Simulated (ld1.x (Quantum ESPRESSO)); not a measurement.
# A PAW potential for Pa, from input to tests

Task: generate the file, and judge it by its errors in other configurations, its logarithmic derivatives, its ghosts and its cutoff.

The numbers are computed with ld1.x (Quantum ESPRESSO) 7.5 (PBE, scalar-relativistic, spin-unpolarised reference atom).

**1. Starting point**

The settings as typed:

- element: protactinium (Pa, Z = 91)
- type: PAW
- frozen core: [Xe] 4f14 5d10
- valence charge: 13
- reference configuration: 5f2 6s2 6p6 6d1 7s2 7p0
- partial waves: 6s (bound): rcut 2.50, rcutus 2.90 bohr; 7s (bound): rcut 2.50, rcutus 2.90 bohr; 6p (bound): rcut 2.40, rcutus 3.10 bohr; 7p (bound, empty): rcut 2.40, rcutus 3.10 bohr; 6d (bound): rcut 2.95, rcutus 4.05 bohr; 6d channel at 0.45 Ry: rcut 2.95, rcutus 4.05 bohr; 5f (bound): rcut 2.00, rcutus 2.15 bohr; 5f channel at 1.7 Ry: rcut 2.00, rcutus 2.15 bohr
- local potential: all-electron potential smoothed inside 2.80 bohr (lloc = -1)
- core correction: not asked for
- augmentation charge: BESSEL, radius 1.75 bohr

An earlier all-electron run gives the scale for the radii.

All-electron outer shells of the reference configuration (PBE, scalar-relativistic, ld1.x):

| shell | level (eV) | outermost node (bohr) | outermost maximum (bohr) |
| --- | --- | --- | --- |
| 5p | -196.92 | 0.41 | 0.71 |
| 5d | -93.11 | 0.43 | 0.82 |
| 6s | -45.67 | 0.80 | 1.39 |
| 6p | -22.40 | 0.91 | 1.65 |
| 7s | -4.16 | 1.79 | 3.54 |
| 6d | -2.37 | 1.10 | 2.46 |
| 5f | -2.35 | 0.45 | 1.11 |
| 7p | -1.16 | 2.27 | 5.02 |

**2. Generation**

The input, Pa.in:

```
 &input
   title='Pa', zed=91., rel=1, dft='PBE', iswitch=3,
   config='[Rn] 5f2 6d1 7s2 7p0',
   nld=4, rlderiv=4.40, eminld=-5.0, emaxld=5.0, deld=0.02
 /
 &inputp
   pseudotype=3, lpaw=.true., tm=.true., lloc=-1, rcloc=2.80,
   nlcc=.false.,
   which_augfun='BESSEL', rmatch_augfun=1.75,
   file_pseudopw='Pa.UPF', file_wfcaegen='ae.wfc', file_wfcncgen='nc.wfc', file_beta='beta', file_chi='chi', file_wfcusgen='us.wfc'
 /
8
6S  1  0   2.00   0.00  2.50  2.90  0.0
7S  2  0   2.00   0.00  2.50  2.90  0.0
6P  2  1   6.00   0.00  2.40  3.10  0.0
7P  3  1   0.00   0.00  2.40  3.10  0.0
6D  3  2   1.00   0.00  2.95  4.05  0.0
6D  3  2   0.00   0.45  2.95  4.05  0.0
5F  4  3   2.00   0.00  2.00  2.15  0.0
5F  4  3   0.00   1.70  2.00  2.15  0.0
 &test
   configts(1)='5f2 6s2 6p6 6d1 7s2 7p0'
 /
```

On the command line:

```bash
$ ld1.x < Pa.in > Pa.out
```

Output in Pa.out (without the banner and most projector matrices):

```text
     Program LD1 v.7.5
     --------------------------- All-electron run ----------------------------

     Pa
     scalar relativistic calculation

     atomic number is 91.00
     dft =PBE   lsd =0 sic =0 latt =0  beta=0.20 tr2=1.0E-14
     Exchange-correlation= PBE
                           (   1   4   3   4   0   0   0)
     mesh =1291 r(mesh) = 100.90107 a.u. xmin = -7.00 dx = 0.01250
     1 Ry =  13.60569312 eV, c = 137.03599908

     n l     nl                  e(Ry)          e(Ha)          e(eV)
     1 0     1S 1( 2.00)     -8309.3682     -4154.6841   -113054.7136
     2 0     2S 1( 2.00)     -1547.1086      -773.5543    -21049.4855
     2 1     2P 1( 6.00)     -1289.2158      -644.6079    -17540.6744
     3 0     3S 1( 2.00)      -389.0937      -194.5469     -5293.8897
     3 1     3P 1( 6.00)      -317.3391      -158.6695     -4317.6178
     4 0     4S 1( 2.00)       -98.3996       -49.1998     -1338.7954
     4 1     4P 1( 6.00)       -74.9632       -37.4816     -1019.9258
     3 2     3D 1(10.00)      -254.2546      -127.1273     -3459.3097
     5 0     5S 1( 2.00)       -21.6565       -10.8282      -294.6516
     5 1     5P 1( 6.00)       -14.4733        -7.2367      -196.9195
     4 2     4D 1(10.00)       -51.0837       -25.5419      -695.0297
     6 0     6S 1( 2.00)        -3.3570        -1.6785       -45.6739
     5 2     5D 1(10.00)        -6.8434        -3.4217       -93.1086
     4 3     4F 1(14.00)       -25.6422       -12.8211      -348.8803
     6 1     6P 1( 6.00)        -1.6463        -0.8231       -22.3986
     5 3     5F 1( 2.00)        -0.1726        -0.0863        -2.3489
     6 2     6D 1( 1.00)        -0.1739        -0.0869        -2.3655
     7 0     7S 1( 2.00)        -0.3059        -0.1529        -4.1615
     7 1     7P 1( 0.00)        -0.0856        -0.0428        -1.1643

     final scf error:  9.7E-15 reached in  32 iterations

     Etot =  -54411.832581 Ry,  -27205.916291 Ha, -740310.696359 eV

     Ekin =   63787.026326 Ry,   31893.513163 Ha,  867866.705417 eV
     Encl = -137565.747270 Ry,  -68782.873635 Ha,-1871677.341586 eV
     Eh   =   20292.241777 Ry,   10146.120889 Ha,  276090.014398 eV
     Exc  =    -925.353414 Ry,    -462.676707 Ha,  -12590.074588 eV

     normalization and overlap integrals

     s(1S/1S) =  1.000000  <r> =   0.0139  <r2> =    0.0003  r(max) =   0.0082
     s(2S/2S) =  1.000000  <r> =   0.0582  <r2> =    0.0040  r(max) =   0.0492
     s(2P/2P) =  1.000000  <r> =   0.0541  <r2> =    0.0036  r(max) =   0.0419
     s(3S/3S) =  1.000000  <r> =   0.1502  <r2> =    0.0258  r(max) =   0.1390
     s(3P/3P) =  1.000000  <r> =   0.1543  <r2> =    0.0276  r(max) =   0.1407
     s(4S/4S) =  1.000000  <r> =   0.3258  <r2> =    0.1197  r(max) =   0.3093
     s(4P/4P) =  1.000000  <r> =   0.3506  <r2> =    0.1395  r(max) =   0.3293
     s(3D/3D) =  1.000000  <r> =   0.1403  <r2> =    0.0230  r(max) =   0.1152
     s(5S/5S) =  1.000000  <r> =   0.6818  <r2> =    0.5194  r(max) =   0.6467
     s(5P/5P) =  1.000000  <r> =   0.7680  <r2> =    0.6617  r(max) =   0.7147
     s(4D/4D) =  1.000000  <r> =   0.3642  <r2> =    0.1526  r(max) =   0.3334
     s(6S/6S) =  1.000000  <r> =   1.5090  <r2> =    2.5431  r(max) =   1.3863
     s(5D/5D) =  1.000000  <r> =   0.9066  <r2> =    0.9337  r(max) =   0.8201
     s(4F/4F) =  1.000000  <r> =   0.3622  <r2> =    0.1539  r(max) =   0.2906
     s(6P/6P) =  1.000000  <r> =   1.8638  <r2> =    3.9117  r(max) =   1.6514
     s(5F/5F) =  1.000000  <r> =   1.6147  <r2> =    3.3747  r(max) =   1.1070
     s(6D/6D) =  1.000000  <r> =   3.3389  <r2> =   13.3847  r(max) =   2.4636
     s(7S/7S) =  1.000000  <r> =   4.1363  <r2> =   19.3408  r(max) =   3.5400
     s(7P/7P) =  1.000000  <r> =   6.1627  <r2> =   43.6164  r(max) =   5.0236

     ------------------------ End of All-electron run ------------------------

     --------------------- Generating PAW atomic setup --------------------

      Generating local potential from pseudized AE potential:
      Matching radius rcloc =   2.8000

      Local pseudo, rcloc= 2.827 Estimated cut-off energy=     3.14 Ry

      Computing core charge for PAW:

       r > 1.18 : true rho core
       r < 1.18 : rho core = a sin(br)/r    a=  18.63  b=   2.28

      Integrated core pseudo-charge :  12.43
      Wfc-us  6S rcutus= 2.898  Estimated cut-off energy=     6.97 Ry
      Wfc-us  7S rcutus= 2.898  Estimated cut-off energy=    14.14 Ry
      Wfc-us  6P rcutus= 3.124  Estimated cut-off energy=     8.93 Ry
      Wfc-us  7P rcutus= 3.124  Estimated cut-off energy=    16.59 Ry
      Wfc-us  6D rcutus= 4.011  Estimated cut-off energy=     7.21 Ry
      Wfc-us  6D rcutus= 4.011  Estimated cut-off energy=    12.67 Ry
      Wfc-us  5F rcutus= 2.147  Estimated cut-off energy=    34.44 Ry
      Wfc-us  5F rcutus= 2.147  Estimated cut-off energy=    58.93 Ry

     Required augmentation: BESSEL   radius:    1.750000
     Suggested rho cutoff for augmentation:  50.03 Ry

     Estimated PAW energy = -995.640810 Ryd

     The PAW screened D coefficients
     0.77360     2.38041     0.00000     0.00000     0.00000     0.00000
     0.00000     0.00000
     2.38041     1.87178     0.00000     0.00000     0.00000     0.00000
     0.00000     0.00000
     0.00000     0.00000    -0.23291     0.54514     0.00000     0.00000
     0.00000     0.00000
     0.00000     0.00000     0.54514     0.26127     0.00000     0.00000
     0.00000     0.00000
     0.00000     0.00000     0.00000     0.00000    -0.02553     0.12502
     0.00000     0.00000
     0.00000     0.00000     0.00000     0.00000     0.12502     0.03994
     0.00000     0.00000
     0.00000     0.00000     0.00000     0.00000     0.00000     0.00000
    -1.50046    -1.78533
     0.00000     0.00000     0.00000     0.00000     0.00000     0.00000
    -1.78533    -6.24423

     The PAW descreened D coefficients (US)
     1.50981    -0.50701     0.00000     0.00000     0.00000     0.00000
     0.00000     0.00000
    -0.50701    -1.23237     0.00000     0.00000     0.00000     0.00000
     0.00000     0.00000
     0.00000     0.00000     1.78470    -0.96340     0.00000     0.00000
     0.00000     0.00000
     0.00000     0.00000    -0.96340    -1.27778     0.00000     0.00000
     0.00000     0.00000
     0.00000     0.00000     0.00000     0.00000     1.67606    -0.03592
     0.00000     0.00000
     0.00000     0.00000     0.00000     0.00000    -0.03592    -1.72395
     0.00000     0.00000
     0.00000     0.00000     0.00000     0.00000     0.00000     0.00000
     2.23667    -1.02870
     0.00000     0.00000     0.00000     0.00000     0.00000     0.00000
    -1.02870    -8.19007

     ------------------- End of pseudopotential generation -------------------

     [... the all-electron block is printed once more ...]


     Computing logarithmic derivative in   4.40575
     Computing logarithmic derivative in   4.40575
     Computing the partial wave expansion
     R is outside the sphere for l=    0 j= 0.00
     R is outside the sphere for l=    0 j= 0.00
     R is outside the sphere for l=    1 j= 0.00
     R is outside the sphere for l=    1 j= 0.00
     R is outside the sphere for l=    2 j= 0.00
     R is outside the sphere for l=    2 j= 0.00
     R is outside the sphere for l=    3 j= 0.00
     R is outside the sphere for l=    3 j= 0.00

     ---------------------- Testing the pseudopotential ----------------------

     Pa
     scalar relativistic calculation

     atomic number is 91.00   valence charge is 13.00
     dft = SLA  PW   PBX  PBC   lsd =0 sic =0 latt =0  beta=0.20 tr2=1.0E-14
     mesh =1291 r(mesh) = 100.90107 xmin = -7.00 dx = 0.01250

     n l     nl             e AE (Ry)        e PS (Ry)    De AE-PS (Ry)
     4 3     5F   1( 2.00)       -0.17264       -0.17261       -0.00004
     1 0     6S   1( 2.00)       -3.35697       -3.35694       -0.00003
     2 1     6P   1( 6.00)       -1.64627       -1.64624       -0.00003
     3 2     6D   1( 1.00)       -0.17386       -0.17385       -0.00001
     2 0     7S   1( 2.00)       -0.30586       -0.30586       -0.00000
     3 1     7P   1( 0.00)       -0.08557       -0.08557       -0.00000

     eps = 1.2E-15  iter =  7

     Etot =  -54411.832581 Ry,  -27205.916291 Ha, -740310.696359 eV
     Etotps =  -995.640807 Ry,    -497.820404 Ha,  -13546.383287 eV

     Ekin =     177.560675 Ry,      88.780338 Ha,    2415.836058 eV
     Encl =    -319.314153 Ry,    -159.657077 Ha,   -4344.490378 eV
     Ehrt =      71.466204 Ry,      35.733102 Ha,     972.347234 eV
     Ecxc =    -925.353533 Ry,    -462.676767 Ha,  -12590.076201 eV

     ---------------------- End of pseudopotential test ----------------------
```

Wall time 2.5 s (1 thread of Neoverse-V2, shared host). This counts the later configuration tests of the new file too.

All-electron and pseudo partial waves u(r) = r·R(r), from the program's wave files:

```
r (bohr)    7s AE    7s PS
   0.202   0.0782   0.3018
   0.405  -0.0680   0.5594
   0.607  -0.1584   0.7340
   0.810   0.0395   0.8066
   1.012   0.2190   0.7747
   1.215   0.2750   0.6539
   1.418   0.2249   0.4727
   1.620   0.1147   0.2657
   1.822  -0.0183   0.0624
   2.025  -0.1503  -0.1160
   2.228  -0.2675  -0.2582
   2.430  -0.3639  -0.3635
   2.632  -0.4391  -0.4396
   2.835  -0.4947  -0.4947
   3.037  -0.5326  -0.5326
   3.240  -0.5558  -0.5558
   3.442  -0.5665  -0.5665
   3.645  -0.5672  -0.5672
   3.847  -0.5599  -0.5599
   4.050  -0.5460  -0.5460
   4.252  -0.5274  -0.5274
   4.455  -0.5050  -0.5050
   4.658  -0.4800  -0.4800
   4.860  -0.4535  -0.4535
   5.062  -0.4262  -0.4262
   5.265  -0.3984  -0.3984
```

**3. Transferability test**

The input, Pa.test.in:

```
 &input
   title='Pa', zed=91., rel=1, dft='PBE', iswitch=2,
   config='[Rn] 5f2 6d1 7s2 7p0'
 /
 &test
   file_pseudo='Pa.UPF', nconf=8,
   configts(1)='5f2 6s2 6p6 6d1 7s2 7p0',
   configts(2)='5f2 6s2 6p6 6d1 7s1 7p0',
   configts(3)='5f2 6s2 6p6 6d1 7s0 7p0',
   configts(4)='5f2 6s2 6p6 6d0 7s0 7p0',
   configts(5)='5f3 6s2 6p6 6d1 7s0 7p0',
   configts(6)='5f3 6s2 6p6 6d0 7s1 7p0',
   configts(7)='5f2 6s2 6p6 6d1 7s1 7p1',
   configts(8)='5f2 6s2 6p6 6d1 7s1.5 7p0'
 /
```

On the command line:

```bash
$ ld1.x < Pa.test.in > Pa.test.out
```

Pa.test.out, the pseudopotential blocks:

```text
     ---------------------- Testing the pseudopotential ----------------------

     Pa
     scalar relativistic calculation

     atomic number is 91.00   valence charge is 13.00
     dft =SLA  PW   PBX  PBC   lsd =0 sic =0 latt =0  beta=0.20 tr2=1.0E-14
     mesh =1291 r(mesh) = 100.90107 xmin = -7.00 dx = 0.01250

     n l     nl             e AE (Ry)        e PS (Ry)    De AE-PS (Ry)
     4 3     5F   1( 2.00)       -0.17264       -0.17261       -0.00004
     1 0     6S   1( 2.00)       -3.35697       -3.35694       -0.00003
     2 1     6P   1( 6.00)       -1.64627       -1.64624       -0.00003
     3 2     6D   1( 1.00)       -0.17386       -0.17385       -0.00001
     2 0     7S   1( 2.00)       -0.30586       -0.30586       -0.00000
     3 1     7P   1( 0.00)       -0.08557       -0.08557       -0.00000

     eps = 1.4E-15  iter =  7

     Etot =  -54411.832581 Ry,  -27205.916291 Ha, -740310.696359 eV
     Etotps =  -995.640807 Ry,    -497.820404 Ha,  -13546.383287 eV

     Ekin =     177.560675 Ry,      88.780338 Ha,    2415.836058 eV
     Encl =    -319.314153 Ry,    -159.657077 Ha,   -4344.490377 eV
     Ehrt =      71.466204 Ry,      35.733102 Ha,     972.347234 eV
     Ecxc =    -925.353533 Ry,    -462.676767 Ha,  -12590.076201 eV

     ---------------------- End of pseudopotential test ----------------------

     ---------------------- Testing the pseudopotential ----------------------

     Pa
     [...]
     n l     nl             e AE (Ry)        e PS (Ry)    De AE-PS (Ry)
     4 3     5F   1( 2.00)       -0.60702       -0.60583       -0.00119
     1 0     6S   1( 2.00)       -3.79527       -3.79411       -0.00116
     2 1     6P   1( 6.00)       -2.08426       -2.08339       -0.00086
     3 2     6D   1( 1.00)       -0.57425       -0.57394       -0.00031
     2 0     7S   1( 1.00)       -0.67047       -0.67019       -0.00028
     3 1     7P   1( 0.00)       -0.38894       -0.38903        0.00008

     eps = 6.0E-15  iter = 15

     Etot =  -54411.348346 Ry,  -27205.674173 Ha, -740304.108003 eV
     Etotps =  -995.156429 Ry,    -497.578214 Ha,  -13539.792976 eV
     dEtot_ae =       0.484235 Ry
     dEtot_ps =       0.484379 Ry,   Delta E=      -0.000144 Ry

     [...]
     ---------------------- End of pseudopotential test ----------------------

     ---------------------- Testing the pseudopotential ----------------------

     Pa
     [...]
     n l     nl             e AE (Ry)        e PS (Ry)    De AE-PS (Ry)
     4 3     5F   1( 2.00)       -1.10799       -1.10584       -0.00215
     1 0     6S   1( 2.00)       -4.30228       -4.30018       -0.00209
     2 1     6P   1( 6.00)       -2.58686       -2.58521       -0.00165
     3 2     6D   1( 1.00)       -1.02887       -1.02842       -0.00046
     2 0     7S   1( 0.00)       -1.07505       -1.07440       -0.00065
     3 1     7P   1( 0.00)       -0.73429       -0.73460        0.00031

     eps = 4.8E-15  iter = 13

     Etot =  -54410.479229 Ry,  -27205.239614 Ha, -740292.283059 eV
     Etotps =  -994.287403 Ry,    -497.143701 Ha,  -13527.969279 eV
     dEtot_ae =       1.353353 Ry
     dEtot_ps =       1.353405 Ry,   Delta E=      -0.000052 Ry

     [...]
     ---------------------- End of pseudopotential test ----------------------
```

5 tests gave no usable energy difference (5f2 6s2 6p6 6d0 7s0 7p0; 5f3 6s2 6p6 6d1 7s0 7p0; 5f3 6s2 6p6 6d0 7s1 7p0; 5f2 6s2 6p6 6d1 7s1 7p1; others); the test run stopped with "negative rho".

The tests as a table, with energies relative to 5f2 6s2 6p6 6d1 7s2 7p0. The frozen-core shift comes from a second all-electron run, not shown, with the core orbitals held at their reference shape; it is that run's ΔE less the relaxed one.

```csv
valence configuration,charge,ΔE all-electron (eV),error AE − PS (meV),frozen-core shift (meV)
5f2 6s2 6p6 6d1 7s1 7p0,+1,6.588,-2.0,+3.6
5f2 6s2 6p6 6d1 7s0 7p0,+2,18.413,-0.7,+8.8
```

**4. Does it scatter like the atom?**

Taken from the files of the generation run. The phase is arctan(r·u′/u) with u = r·R, unwrapped, with energies in Ry. A pole is an energy at which the radial function vanishes at the test radius. The pseudo phase is shifted by a multiple of π to meet the all-electron one at the reference energy. Levels narrower than the energy grid can be missing from the poles. Left out: p, d, where the overlap operator is not positive , so their phases aren't trusted. The last column is the largest difference on the grid between −1 and +1 Ry.

| channel | radius (bohr) | reference (Ry) | poles AE | poles PS | window around the reference with phases within 0.05 rad (Ry) | largest difference near zero (rad) |
| --- | --- | --- | --- | --- | --- | --- |
| s | 4.41 | -0.31 | -3.35, 0.27, 3.46 | -3.35, 0.27, 3.55 | below 1.5 | 0.002 |
| f | 4.41 | -0.17 | -0.15, 1.69, 4.56 | -0.15, 1.69, 4.59 | the whole range | 0.001 |

Phases (rad) along the scan:

```
E (Ry)    s AE    s PS    f AE    f PS
 -5.00   1.464   1.464   1.472   1.472
 -4.48   1.457   1.457   1.466   1.466
 -3.96   1.449   1.449   1.460   1.460
 -3.44   1.436   1.436   1.452   1.452
 -2.92  -1.716  -1.716   1.443   1.443
 -2.40  -1.735  -1.735   1.431   1.431
 -1.88  -1.765  -1.765   1.415   1.415
 -1.36  -1.820  -1.820   1.392   1.392
 -0.84  -1.979  -1.979   1.353   1.353
 -0.32  -3.829  -3.829   1.233   1.233
  0.20  -4.687  -4.686  -1.967  -1.967
  0.72  -4.844  -4.843  -3.251  -3.250
  1.24  -5.069  -5.063  -4.542  -4.542
  1.76  -6.799  -6.715  -4.730  -4.730
  2.28  -7.645  -7.632  -4.867  -4.866
  2.80  -7.779  -7.771  -5.381  -5.375
  3.32  -7.841  -7.833  -7.547  -7.542
  3.84  -7.887  -7.877  -7.761  -7.758
  4.36  -7.936  -7.920  -7.833  -7.831
  4.88  -8.021  -7.981  -7.884  -7.880
```

**5. Cutoff and ghost test in a Bessel basis**

A separate test, outside the generator: the pseudo-atom's Hamiltonian at the reference potential is diagonalised in spherical Bessel functions j_l(qr) that vanish at 20 bohr, with q² up to the cutoff.

No cutoffs are read. The overlap operator is not positive in p, d (lowest eigenvalue -0.990), so the test is not defined there. The ghost test is not conclusive.

**6. Outcome**

| quantity | value |
| --- | --- |
| cutoffs | not determined |
| bound ghosts | not determined |
| largest test error (AE − PS) | -2.0 meV, for 5f2 6s2 6p6 6d1 7s1 7p0 (5 tests unsolved) |
| largest phase difference near zero energy, channels read | 0.002 rad |
| lowest eigenvalue of the overlap (Bessel basis) | -0.990 (d) |

The overlap operator is not positive definite in p, d, so a plane-wave run would break down once the basis is large enough. By total energies transferability is very good where solved: the largest error is 2.0 meV on 6.6 eV, for 5f2 6s2 6p6 6d1 7s1 7p0. The test run broke off, so later configurations gave nothing; the verdict rests on few tests. No cutoffs are read. Ghosts could not be judged. Near zero energy the phases of the channels with partial waves that could be evaluated agree within 0.002 rad. All of this concerns the isolated atom, not yet a solid.
